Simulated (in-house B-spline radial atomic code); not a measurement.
# Rf¹⁸⁺: excited configurations

Aim: the energies of several excited configurations of Rf¹⁸⁺ above a reference configuration, each from its own self-consistent run.

Program: in-house B-spline radial atomic code version 1. Level of theory: Dirac-Hartree-Fock, average of configuration, Fermi nucleus, basis-set limit. These are calculated values, not measurements, unless marked.

## 1. Starting point

* element: rutherfordium (Z = 104)
* charge: +18
* electrons: 86
* configuration: [Xe] 4f14 5d10 5f6 6s2
* Hamiltonian: Dirac-Coulomb
* nucleus: Fermi, rms radius 5.953 fm

The outer shells:

[Xe] 4f14 5d10 5f6 6s2
```
[Xe] core
4f [↑↓][↑↓][↑↓][↑↓][↑↓][↑↓][↑↓]
5d [↑↓][↑↓][↑↓][↑↓][↑↓]
5f [↑ ][↑ ][↑ ][↑ ][↑ ][↑ ][  ]
6s [↑↓]
```

The boxes only draw the lowest term's filling; these runs average over all states of the configuration.

The configuration is taken from the isoelectronic series, and need not be the lowest at this charge.

Settings, as recorded:

```ini
Z = 104
electrons = 86.0
configuration = [Xe] 4f14 5d10 5f6 6s2
hamiltonian = dirac
method = hf
spin_polarised = False
nucleus = fermi
rms_radius = 5.953235317554127
mass_number = 267
atomic_mass = 267.121787
speed_of_light = 137.035999084
```

The reference is known from an earlier run: -38587.718082 hartree in all. Up to eight levels, counted from the top:

| orbital | occupation | energy (eV) | <r> (bohr) |
| --- | --- | --- | --- |
| 5s1/2 | 2 | -942.86 | 0.5235 |
| 5p1/2 | 2 | -847.28 | 0.5364 |
| 5p3/2 | 4 | -714.30 | 0.6085 |
| 5d3/2 | 4 | -570.07 | 0.6442 |
| 5d5/2 | 6 | -549.33 | 0.6664 |
| 6s1/2 | 2 | -408.74 | 0.9884 |
| 5f5/2 | 2.57143 | -384.24 | 0.7507 |
| 5f7/2 | 3.42857 | -380.15 | 0.7618 |

## 2. Configuration [Xe] 4f14 5d9 5f6 6s2 8f1

The settings differ from step 1 so:

```diff
@@ -2,3 +2,3 @@
 electrons = 86.0
-configuration = [Xe] 4f14 5d10 5f6 6s2
+configuration = [Xe] 4f14 5d9 5f6 6s2 8f1
 hamiltonian = dirac
```

Results of the run (chosen fields of its result record, rounded):

```text
{
  "status": "converged",
  "iterations": 9,
  "energy [hartree]": {"total": -38571.1929006, "kinetic": 51162.0102981, "nuclear": -101925.59485, "coulomb": 12757.9304822, "exact_exchange": -565.538830977},
  "breit [hartree]": {"gaunt": 66.32478, "retardation": -6.855306, "frequency_dependence": -1.814909},
  "qed [hartree]": {"self_energy": 59.28191, "uehling": -18.24542, "wichmann_kroll": 1.096476},
  "recoil [hartree]": 0.04173773,
  "total_with_corrections [hartree]": -38471.3636336,
  "orbitals [hartree, bohr; first row names the columns]": [
    ["name", "occ", "eps", "<r>"],
    ["1s1/2", 2.0, -5824.5762, 0.011244],
    ["2s1/2", 2.0, -1163.1585, 0.046238],
    ["2p1/2", 2.0, -1126.6605, 0.036681],
    ["2p3/2", 4.0, -862.15326, 0.048655],
    ["3s1/2", 2.0, -319.79248, 0.12129],
    ["3p1/2", 2.0, -302.92674, 0.11307],
    ["3p3/2", 4.0, -239.52984, 0.13435],
    ["3d3/2", 4.0, -213.70504, 0.11516],
    ["3d5/2", 6.0, -202.00595, 0.12119],
    ["4s1/2", 2.0, -100.1271, 0.26082],
    ["4p1/2", 2.0, -92.149265, 0.2574],
    ["4p3/2", 4.0, -74.398907, 0.29611],
    ["4d3/2", 4.0, -61.981673, 0.2891],
    ["4d5/2", 6.0, -58.890076, 0.30008],
    ["5s1/2", 2.0, -35.518931, 0.52199],
    ["5p1/2", 2.0, -31.981005, 0.53447],
    ["5p3/2", 4.0, -27.046726, 0.60571],
    ["4f5/2", 6.0, -42.557621, 0.28088],
    ["4f7/2", 8.0, -41.689209, 0.28602],
    ["5d3/2", 3.6, -21.7705, 0.6395],
    ["5d5/2", 5.4, -20.997416, 0.66112],
    ["5f5/2", 2.5714, -14.859808, 0.73976],
    ["5f7/2", 3.4286, -14.703175, 0.75032],
    ["6s1/2", 2.0, -15.624894, 0.97684],
    ["8f5/2", 0.42857, -3.9012374, 3.369],
    ["8f7/2", 0.57143, -3.8832488, 3.3858]
  ],
  "sum_r [bohr^k]": {"-1": 980.4789, "1": 31.94312, "2": 29.26752},
  "energy_minus_base [hartree]": 16.5251811,
  "energy_minus_base_with_corrections [hartree]": 16.5127174
}
```

It took 1.2 s on 1 thread, shared host.

energy_minus_base is the energy less that of the reference run.

## 3. Run with [Xe] 4f14 5d9 5f6 6s2 10f1

The settings differ from step 2 so:

```diff
@@ -2,3 +2,3 @@
 electrons = 86.0
-configuration = [Xe] 4f14 5d9 5f6 6s2 8f1
+configuration = [Xe] 4f14 5d9 5f6 6s2 10f1
 hamiltonian = dirac
```

Result record:

```text
{
  "status": "converged",
  "iterations": 9,
  "energy [hartree]": {"total": -38569.6191195, "kinetic": 51160.490786, "nuclear": -101909.930087, "coulomb": 12745.3349885, "exact_exchange": -565.514806806},
  "breit [hartree]": {"gaunt": 66.32476, "retardation": -6.855282, "frequency_dependence": -1.814923},
  "qed [hartree]": {"self_energy": 59.28209, "uehling": -18.24547, "wichmann_kroll": 1.096479},
  "recoil [hartree]": 0.04173558,
  "total_with_corrections [hartree]": -38469.7897309,
  "orbitals [hartree, bohr; first row names the columns]": [
    ["name", "occ", "eps", "<r>"],
    ["1s1/2", 2.0, -5824.7273, 0.011244],
    ["2s1/2", 2.0, -1163.3106, 0.046238],
    ["2p1/2", 2.0, -1126.8124, 0.036681],
    ["2p3/2", 4.0, -862.30535, 0.048656],
    ["3s1/2", 2.0, -319.94486, 0.12129],
    ["3p1/2", 2.0, -303.0791, 0.11307],
    ["3p3/2", 4.0, -239.68195, 0.13435],
    ["3d3/2", 4.0, -213.85727, 0.11516],
    ["3d5/2", 6.0, -202.15815, 0.12119],
    ["4s1/2", 2.0, -100.27697, 0.26082],
    ["4p1/2", 2.0, -92.299143, 0.2574],
    ["4p3/2", 4.0, -74.54802, 0.2961],
    ["4d3/2", 4.0, -62.130888, 0.28909],
    ["4d5/2", 6.0, -59.039093, 0.30007],
    ["5s1/2", 2.0, -35.663699, 0.52195],
    ["5p1/2", 2.0, -32.12542, 0.53441],
    ["5p3/2", 4.0, -27.189749, 0.60563],
    ["4f5/2", 6.0, -42.706927, 0.28087],
    ["4f7/2", 8.0, -41.838419, 0.28601],
    ["5d3/2", 3.6, -21.912707, 0.63937],
    ["5d5/2", 5.4, -21.139223, 0.66097],
    ["5f5/2", 2.5714, -14.99982, 0.73945],
    ["5f7/2", 3.4286, -14.84297, 0.74999],
    ["6s1/2", 2.0, -15.759584, 0.97636],
    ["10f5/2", 0.42857, -2.3216526, 5.8467],
    ["10f7/2", 0.57143, -2.313474, 5.8682]
  ],
  "sum_r [bohr^k]": {"-1": 980.3283, "1": 34.41853, "2": 54.8927},
  "energy_minus_base [hartree]": 18.0989621,
  "energy_minus_base_with_corrections [hartree]": 18.0866201
}
```

Wall time 2.2 s (1 thread, shared host).

## 4. Run with [Xe] 4f14 5d10 5f5 6s2 7s1

The settings differ from step 3 so:

```diff
@@ -2,3 +2,3 @@
 electrons = 86.0
-configuration = [Xe] 4f14 5d9 5f6 6s2 10f1
+configuration = [Xe] 4f14 5d10 5f5 6s2 7s1
 hamiltonian = dirac
```

Result record:

```text
{
  "status": "converged",
  "iterations": 9,
  "energy [hartree]": {"total": -38582.5929183, "kinetic": 51176.4871694, "nuclear": -101987.098673, "coulomb": 12795.0887141, "exact_exchange": -567.070129178},
  "breit [hartree]": {"gaunt": 66.35299, "retardation": -6.859413, "frequency_dependence": -1.814815},
  "qed [hartree]": {"self_energy": 59.29078, "uehling": -18.24802, "wichmann_kroll": 1.096617},
  "recoil [hartree]": 0.04174606,
  "total_with_corrections [hartree]": -38482.7330313,
  "orbitals [hartree, bohr; first row names the columns]": [
    ["name", "occ", "eps", "<r>"],
    ["1s1/2", 2.0, -5824.0094, 0.011244],
    ["2s1/2", 2.0, -1162.6328, 0.046239],
    ["2p1/2", 2.0, -1126.1215, 0.036682],
    ["2p3/2", 4.0, -861.63023, 0.048658],
    ["3s1/2", 2.0, -319.34417, 0.1213],
    ["3p1/2", 2.0, -302.46943, 0.11308],
    ["3p3/2", 4.0, -239.08234, 0.13436],
    ["3d3/2", 4.0, -213.24738, 0.11517],
    ["3d5/2", 6.0, -201.55209, 0.12119],
    ["4s1/2", 2.0, -99.705745, 0.26082],
    ["4p1/2", 2.0, -91.725305, 0.25741],
    ["4p3/2", 4.0, -73.975854, 0.29615],
    ["4d3/2", 4.0, -61.562798, 0.28882],
    ["4d5/2", 6.0, -58.472084, 0.29977],
    ["5s1/2", 2.0, -35.164791, 0.52246],
    ["5p1/2", 2.0, -31.636734, 0.53518],
    ["5p3/2", 4.0, -26.720485, 0.6066],
    ["4f5/2", 6.0, -42.128502, 0.281],
    ["4f7/2", 8.0, -41.260385, 0.28615],
    ["5d3/2", 4.0, -21.389013, 0.64108],
    ["5d5/2", 6.0, -20.61819, 0.66292],
    ["5f5/2", 2.1429, -14.541613, 0.7424],
    ["5f7/2", 2.8571, -14.387294, 0.7531],
    ["6s1/2", 2.0, -15.343519, 0.97895],
    ["7s1/2", 1.0, -8.8596552, 1.6471]
  ],
  "sum_r [bohr^k]": {"-1": 981.0704, "1": 30.15819, "2": 19.37021},
  "energy_minus_base [hartree]": 5.12516338,
  "energy_minus_base_with_corrections [hartree]": 5.14331969
}
```

It took 1.1 s on 1 thread, shared host.

Radial density 4πr²n(r) and radial functions P(r) = rR(r):

| r (bohr) | 4πr²n | 5f7/2 | 7s1/2 |
| --- | --- | --- | --- |
| 0.00138 | 65.32 | 0.0000 | 0.0952 |
| 0.00215 | 99.81 | 0.0000 | 0.1133 |
| 0.00333 | 138.6 | 0.0000 | 0.1245 |
| 0.00516 | 169.1 | 0.0000 | 0.1181 |
| 0.00800 | 173.3 | 0.0001 | 0.0786 |
| 0.0124 | 154.3 | 0.0007 | -0.0061 |
| 0.0192 | 158.5 | 0.0035 | -0.1197 |
| 0.0298 | 201.5 | 0.0154 | -0.1812 |
| 0.0463 | 189.8 | 0.0595 | -0.0602 |
| 0.0717 | 178.0 | 0.1896 | 0.1994 |
| 0.111 | 200.8 | 0.4597 | 0.1691 |
| 0.172 | 136.3 | 0.7347 | -0.2767 |
| 0.267 | 150.4 | 0.5031 | -0.1087 |
| 0.415 | 63.56 | -0.5044 | 0.4731 |
| 0.643 | 49.04 | -1.2964 | -0.3089 |
| 0.997 | 13.55 | -0.9162 | -0.3655 |
| 1.55 | 1.612 | -0.2081 | 0.9707 |
| 2.40 | 0.2220 | -0.0096 | 0.4695 |
| 3.72 | 0.0003845 | 0.0000 | 0.0196 |
| 5.76 | 2.249e-09 | 0.0000 | 0.0000 |

On the record's full grid the radial density has clear maxima near r = 0.0064, 0.037, 0.089, 0.21 bohr.

## 5. Configuration [Xe] 4f14 5d9 5f6 6s2 7p1

The settings differ from step 4 so:

```diff
@@ -2,3 +2,3 @@
 electrons = 86.0
-configuration = [Xe] 4f14 5d10 5f5 6s2 7s1
+configuration = [Xe] 4f14 5d9 5f6 6s2 7p1
 hamiltonian = dirac
```

Result record:

```text
{
  "status": "converged",
  "iterations": 9,
  "energy [hartree]": {"total": -38575.1129702, "kinetic": 51166.8796404, "nuclear": -101956.046241, "coulomb": 12779.6863509, "exact_exchange": -565.632719984},
  "breit [hartree]": {"gaunt": 66.33318, "retardation": -6.85654, "frequency_dependence": -1.815361},
  "qed [hartree]": {"self_energy": 59.28328, "uehling": -18.24559, "wichmann_kroll": 1.09649},
  "recoil [hartree]": 0.0417408,
  "total_with_corrections [hartree]": -38475.2757789,
  "orbitals [hartree, bohr; first row names the columns]": [
    ["name", "occ", "eps", "<r>"],
    ["1s1/2", 2.0, -5824.2885, 0.011244],
    ["2s1/2", 2.0, -1162.886, 0.046238],
    ["2p1/2", 2.0, -1126.3855, 0.036681],
    ["2p3/2", 4.0, -861.88202, 0.048656],
    ["3s1/2", 2.0, -319.53193, 0.1213],
    ["3p1/2", 2.0, -302.66586, 0.11307],
    ["3p3/2", 4.0, -239.27017, 0.13435],
    ["3d3/2", 4.0, -213.44317, 0.11517],
    ["3d5/2", 6.0, -201.74457, 0.12119],
    ["4s1/2", 2.0, -99.871746, 0.26082],
    ["4p1/2", 2.0, -91.894154, 0.2574],
    ["4p3/2", 4.0, -74.144641, 0.29611],
    ["4d3/2", 4.0, -61.725826, 0.28911],
    ["4d5/2", 6.0, -58.634493, 0.3001],
    ["5s1/2", 2.0, -35.272693, 0.52204],
    ["5p1/2", 2.0, -31.735163, 0.53451],
    ["5p3/2", 4.0, -26.803394, 0.60585],
    ["4f5/2", 6.0, -42.301249, 0.2809],
    ["4f7/2", 8.0, -41.432903, 0.28605],
    ["5d3/2", 3.6, -21.526689, 0.63984],
    ["5d5/2", 5.4, -20.754373, 0.66149],
    ["5f5/2", 2.5714, -14.619524, 0.74076],
    ["5f7/2", 3.4286, -14.463258, 0.75137],
    ["6s1/2", 2.0, -15.405531, 0.97751],
    ["7p1/2", 0.33333, -8.2326373, 1.7227],
    ["7p3/2", 0.66667, -7.6017587, 1.8666]
  ],
  "sum_r [bohr^k]": {"-1": 980.7717, "1": 30.39521, "2": 20.15054},
  "energy_minus_base [hartree]": 12.6051114,
  "energy_minus_base_with_corrections [hartree]": 12.6005721
}
```

It took 1.2 s on 1 thread, shared host.

## 6. Configuration [Xe] 4f13 5d10 5f6 6s2 6p1

The settings differ from step 5 so:

```diff
@@ -2,3 +2,3 @@
 electrons = 86.0
-configuration = [Xe] 4f14 5d9 5f6 6s2 7p1
+configuration = [Xe] 4f13 5d10 5f6 6s2 6p1
 hamiltonian = dirac
```

Result record:

```text
{
  "status": "converged",
  "iterations": 9,
  "energy [hartree]": {"total": -38560.1190348, "kinetic": 51157.7080053, "nuclear": -101895.148705, "coulomb": 12740.8717289, "exact_exchange": -563.550063712},
  "breit [hartree]": {"gaunt": 66.35779, "retardation": -6.862402, "frequency_dependence": -1.817206},
  "qed [hartree]": {"self_energy": 59.29397, "uehling": -18.24742, "wichmann_kroll": 1.096608},
  "recoil [hartree]": 0.04174825,
  "total_with_corrections [hartree]": -38460.2559382,
  "orbitals [hartree, bohr; first row names the columns]": [
    ["name", "occ", "eps", "<r>"],
    ["1s1/2", 2.0, -5824.904, 0.011245],
    ["2s1/2", 2.0, -1163.6119, 0.046241],
    ["2p1/2", 2.0, -1127.0842, 0.036684],
    ["2p3/2", 4.0, -862.61932, 0.04866],
    ["3s1/2", 2.0, -320.3953, 0.12129],
    ["3p1/2", 2.0, -303.51959, 0.11307],
    ["3p3/2", 4.0, -240.11986, 0.13432],
    ["3d3/2", 4.0, -214.28201, 0.11514],
    ["3d5/2", 6.0, -202.58689, 0.12115],
    ["4s1/2", 2.0, -100.46145, 0.26028],
    ["4p1/2", 2.0, -92.483497, 0.25679],
    ["4p3/2", 4.0, -74.619387, 0.2952],
    ["4d3/2", 4.0, -62.199836, 0.28766],
    ["4d5/2", 6.0, -59.080391, 0.29848],
    ["5s1/2", 2.0, -35.343297, 0.51949],
    ["5p1/2", 2.0, -31.810391, 0.53163],
    ["5p3/2", 4.0, -26.808209, 0.6026],
    ["4f5/2", 5.5714, -42.876441, 0.27887],
    ["4f7/2", 7.4286, -41.9968, 0.28391],
    ["5d3/2", 4.0, -21.458347, 0.63627],
    ["5d5/2", 6.0, -20.669026, 0.65792],
    ["5f5/2", 2.5714, -14.525559, 0.73512],
    ["5f7/2", 3.4286, -14.364087, 0.7459],
    ["6s1/2", 2.0, -15.314373, 0.97881],
    ["6p1/2", 0.33333, -14.03671, 1.0219],
    ["6p3/2", 0.66667, -12.536879, 1.1385]
  ],
  "sum_r [bohr^k]": {"-1": 980.1862, "1": 29.90583, "2": 18.05349},
  "energy_minus_base [hartree]": 27.5990469,
  "energy_minus_base_with_corrections [hartree]": 27.6204128
}
```

It took 1.1 s on 1 thread, shared host.

## 7. All configurations in order

| net move | configuration | energy above the reference (eV) | with Breit, QED, recoil (eV) | largest <r> (bohr) |
| --- | --- | --- | --- | --- |
| 5f → 7s | [Xe] 4f14 5d10 5f5 6s2 7s1 | 139.46 | 139.96 | 1.65 |
| 5d → 7p | [Xe] 4f14 5d9 5f6 6s2 7p1 | 343.00 | 342.88 | 1.87 |
| 5d → 8f | [Xe] 4f14 5d9 5f6 6s2 8f1 | 449.67 | 449.33 | 3.39 |
| 5d → 10f | [Xe] 4f14 5d9 5f6 6s2 10f1 | 492.50 | 492.16 | 5.87 |
| 4f → 6p | [Xe] 4f13 5d10 5f6 6s2 6p1 | 751.01 | 751.59 | 1.14 |

Quantum defects of the promoted electron, δ = n − ζ/√(−2ε) with ζ = 19 and ε its orbital energy in hartree:

| promotion | δ |
| --- | --- |
| 5f → 7s | 2.486 |
| 5d → 7p | 2.193 |
| 5d → 8f | 1.189 |
| 5d → 10f | 1.174 |

**Reading.** The lowest of them is 5f → 7s at 139.46 eV and the highest 4f → 6p at 751.01 eV. 3 of them lie above the ionisation threshold that Koopmans' theorem gives (380.15 eV), where such states can decay by emitting an electron. Two partly filled shells share a symmetry and can mix in the average, which may lower the energy, for: 5d → 8f; 5d → 10f; 4f → 6p. These are averages over configurations, without correlation, not spectroscopic levels.
